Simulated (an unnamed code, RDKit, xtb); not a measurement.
# C3H9FO2Si2: ranking a sample of isomers, part 2 of 2

Which of a sample of isomers of C3H9FO2Si2 is the most stable in the gas at 298.15 K, and what are its properties? The sample is small against all isomers, and the most stable one of this formula need not be in it.

xtb, the unnamed code and PySCF; isolated molecules.

## (10) c919a at MP2/def2-TZVPP

File input.yaml:

```yaml
crystal:
  periodic: [false, false, false]
  atoms:
    - {symbol: C, position_ang: [2.034842, -0.194261, -1.754900]}
    - {symbol: C, position_ang: [-0.332237, -1.631084, 1.534953]}
    - {symbol: C, position_ang: [-0.506850, -0.929719, 2.912315]}
    - {symbol: F, position_ang: [2.577894, -1.711621, 1.081405]}
    - {symbol: O, position_ang: [1.059433, -0.780704, -0.904725]}
    - {symbol: O, position_ang: [1.315426, 0.608822, 1.480950]}
    - {symbol: Si, position_ang: [1.199567, -0.893775, 0.739932]}
    - {symbol: Si, position_ang: [0.186385, 0.842515, 2.733182]}
    - {symbol: H, position_ang: [2.166451, 0.888807, -1.537975]}
    - {symbol: H, position_ang: [1.694826, -0.302510, -2.804452]}
    - {symbol: H, position_ang: [3.023090, -0.694620, -1.653440]}
    - {symbol: H, position_ang: [-1.183621, -1.395052, 0.860835]}
    - {symbol: H, position_ang: [-0.292286, -2.735817, 1.621981]}
    - {symbol: H, position_ang: [0.106081, -1.446226, 3.682052]}
    - {symbol: H, position_ang: [-1.555648, -0.960013, 3.272794]}
    - {symbol: H, position_ang: [0.877839, 1.349397, 3.965775]}
    - {symbol: H, position_ang: [-0.850378, 1.842706, 2.298306]}
basis:
  gaussian:
    orbitals: def2-TZVPP
correlation:
  method: mp2
  frozen_orbitals: {F: 1, O: 1, H: 0, C: 1, Si: 5}
```

Run with:

```bash
dft run input.yaml --threads 4 --pin off --max-ram 7830MiB --events-out events.jsonl --progress --plain --runs-dir runs
```

Output:

```text
Warning: RAYON_NUM_THREADS=4 ignored (pool sized by the plan → 4); use --threads N
Functional definition: HF
  name "HF"
  exchange = exact_x
  correlation = 0
2351 factors; integrals over basis functions are off by at most 1.2e-3 eV
mean field evaluation 1: about -25742.6826 eV, gradient 5.6e1 eV
mean field evaluation 2: about -25743.1381 eV, gradient 5.6e1 eV
mean field evaluation 4: about -25749.4771 eV, gradient 5.3e0 eV
mean field evaluation 8: about -25749.5848 eV, gradient 3.8e-1 eV
mean field evaluation 16: about -25749.5853 eV, gradient 1.1e-6 eV
mean field -25749.58529097 eV, -946.2798057473 hartree, gradient 1.1e-6 eV, S^2 0.000000; 0 other end points of the search recorded, 0 dependent functions left out
16 core orbitals not correlated: weight in the atoms' cores, before any rotation towards them, 1.000 or more for the frozen orbitals, at most 0.000 for the correlated occupied ones
reference -25749.58529097 eV, -946.2798057473 hartree; 24, 24 occupied and 356, 356 virtual orbitals, 2351 factors
second order -39.92805660 eV of doubles, -0.00000000 eV of singles
Total energy: -25789.51334756 eV, -947.7471347630 hartree
```

It took 15 s on 4 threads of Arm Neoverse V1, shared host; peak memory 1.7 GiB.

## (11) c858a at CCSD(T)/def2-SVP

File input.yaml:

```yaml
crystal:
  periodic: [false, false, false]
  atoms:
    - {symbol: C, position_ang: [0.494192, 0.594844, -1.730079]}
    - {symbol: C, position_ang: [1.154250, -0.572943, -1.877836]}
    - {symbol: C, position_ang: [-2.792935, -0.991286, 0.252026]}
    - {symbol: F, position_ang: [-0.424571, -2.908776, -1.403261]}
    - {symbol: O, position_ang: [0.544115, -1.714127, 0.767622]}
    - {symbol: O, position_ang: [-1.749683, -0.168786, 0.763883]}
    - {symbol: Si, position_ang: [0.876880, -2.083740, -0.819719]}
    - {symbol: Si, position_ang: [-0.482020, -0.760082, 1.686034]}
    - {symbol: H, position_ang: [-0.280357, 0.736852, -0.955097]}
    - {symbol: H, position_ang: [0.688379, 1.457994, -2.390668]}
    - {symbol: H, position_ang: [1.906150, -0.652544, -2.686151]}
    - {symbol: H, position_ang: [2.033969, -3.026408, -0.845124]}
    - {symbol: H, position_ang: [0.250097, 0.450182, 2.167010]}
    - {symbol: H, position_ang: [-1.001151, -1.618543, 2.802692]}
    - {symbol: H, position_ang: [-3.543622, -0.338467, -0.236905]}
    - {symbol: H, position_ang: [-2.412611, -1.718537, -0.497884]}
    - {symbol: H, position_ang: [-3.303855, -1.558295, 1.063280]}
basis:
  gaussian:
    orbitals: def2-SVP
correlation:
  method: ccsd_t
  frozen_orbitals: {F: 1, O: 1, H: 0, C: 1, Si: 5}
```

Run with:

```bash
dft run input.yaml --threads 4 --pin off --max-ram 7830MiB --events-out events.jsonl --progress --plain --runs-dir runs
```

Output, shortened:

```text
Warning: RAYON_NUM_THREADS=4 ignored (pool sized by the plan → 4); use --threads N
Functional definition: HF
  name "HF"
[...]
1618 factors; integrals over basis functions are off by at most 1.2e-3 eV
[...]
mean field -25730.59875582 eV, -945.5820634503 hartree, gradient 1.1e-6 eV, S^2 0.000000; 0 other end points of the search recorded, 0 dependent functions left out; unrestricted orbitals would lower it
16 core orbitals not correlated: weight in the atoms' cores, before any rotation towards them, 1.000 or more for the frozen orbitals, at most 0.000 for the correlated occupied ones
reference -25730.59875582 eV, -945.5820634503 hartree; 24, 24 occupied and 125, 125 virtual orbitals, 1618 factors
second order -31.21910980 eV of doubles, -0.00000000 eV of singles
cycle   1  -32.07637477 eV  change   -8.6e-1 eV  update   1.3e-1
[...]
cycle   9  -33.14558010 eV  change   -6.2e-6 eV  update   3.0e-5
perturbative correction -0.88030176 eV, -0.0323504928 hartree
Total energy: -25764.62463769 eV, -946.8324915451 hartree
```

It took 69 s on 4 threads of Arm Neoverse V1, shared host; peak memory 1.8 GiB.

For c858a the log finds that unrestricted Hartree-Fock orbitals lie lower, a sign to watch the closed-shell reference there.

## (12) Putting it together

Energies in kcal/mol from c919a; G adds the thermal terms to the CCSD(T)/def2-SVP + MP2/def2-TZVPP - MP2/def2-SVP energy. The columns left of the relaxed level are at the tight-binding geometries.

| label | SMILES | spin | GFN2-xTB | HF/STO-3G | r2SCAN-D4/def2-SVP | PBE-D3(BJ)/def2-SVP | HF/def2-SVP | MP2/def2-SVP | CCSD(T)/def2-SVP + MP2/def2-TZVPP - MP2/def2-SVP | G | share at equilibrium | T1 |
| --- | --- | --- | --- | --- | --- | --- | --- | --- | --- | --- | --- | --- |
| c919a | CO[Si@]1(F)CC[SiH2]O1 | singlet | 0.0 | 0.0 | 0.0 | 0.0 | 0.0 | 0.0 | 0.0 | 0.0 | 100.0 % | 0.012 |
| c858a | C=C[Si@H](F)O[SiH2]OC | singlet | 8.5 | 59.6 | 27.5 | 26.3 | 18.8 | 24.5 | 23.6 | 18.9 | < 0.1 % | 0.012 |
| c911a | C[C@@H]1O[SiH2]OC[Si@H]1F | singlet | 26.1 | 36.1 | 50.7 | 46.1 | 52.8 | 52.5 | 53.6 | 52.5 | < 0.1 % | 0.012 |

Lowest found: c919a, `CO[Si@]1(F)CC[SiH2]O1`, a singlet. Some bond lengths: C2–C3 1.555 Å, C1–O5 1.421 Å, C2–Si7 1.877 Å, F4–Si7 1.639 Å, O5–Si7 1.654 Å, O6–Si7 1.679 Å, C3–Si8 1.911 Å, O6–Si8 1.702 Å, C1–H9 1.112 Å, C1–H10 1.109 Å, C1–H11 1.112 Å, C2–H12 1.111 Å, C2–H13 1.109 Å, C3–H14 1.111 Å, C3–H15 1.109 Å, Si8–H16 1.501 Å. Some angles: C2–C3–Si8 107.1°, C3–C2–Si7 106.8°, C1–O5–Si7 124.4°, C2–Si7–F4 113.7°, C2–Si7–O5 112.3°, C2–Si7–O6 102.8°, F4–Si7–O5 108.2°, F4–Si7–O6 107.3°, O5–Si7–O6 112.5°, Si7–O6–Si8 113.7°.

```xyz
17

C     2.0348   -0.1943   -1.7549
C    -0.3322   -1.6311    1.5350
C    -0.5069   -0.9297    2.9123
F     2.5779   -1.7116    1.0814
O     1.0594   -0.7807   -0.9047
O     1.3154    0.6088    1.4809
Si    1.1996   -0.8938    0.7399
Si    0.1864    0.8425    2.7332
H     2.1665    0.8888   -1.5380
H     1.6948   -0.3025   -2.8045
H     3.0231   -0.6946   -1.6534
H    -1.1836   -1.3951    0.8608
H    -0.2923   -2.7358    1.6220
H     0.1061   -1.4462    3.6821
H    -1.5556   -0.9600    3.2728
H     0.8778    1.3494    3.9658
H    -0.8504    1.8427    2.2983
```

## (13) Results

The summary covers parts 1 to 2.

| quantity | value |
| --- | --- |
| lowest structure found | CO[Si@]1(F)CC[SiH2]O1, singlet |
| next finalist | C=C[Si@H](F)O[SiH2]OC, singlet, 18.9 kcal/mol higher in G |
| share at equilibrium, among the finalists | 100.0 % |
| funnel | 48 starts, 46 minima at GFN2-xTB, 8 screening runs, 3 relaxed, 3 ranked |

`CO[Si@]1(F)CC[SiH2]O1` comes out lowest. Among the finalists first place is clear (18.9 kcal/mol); structures outside the list aren't covered. GFN2-xTB, HF/STO-3G, r2SCAN-D4/def2-SVP, PBE-D3(BJ)/def2-SVP, HF/def2-SVP and MP2/def2-SVP already put its bonding pattern lowest among the structures in one piece. 3 minima inside the window were never screened. The search is not exhaustive (a finite list of starts, one conformer a finalist), so a lower isomer can't be ruled out. Only 14 drawn patterns were tried, so whole families of isomers are missing, and the result ranks this sample alone.
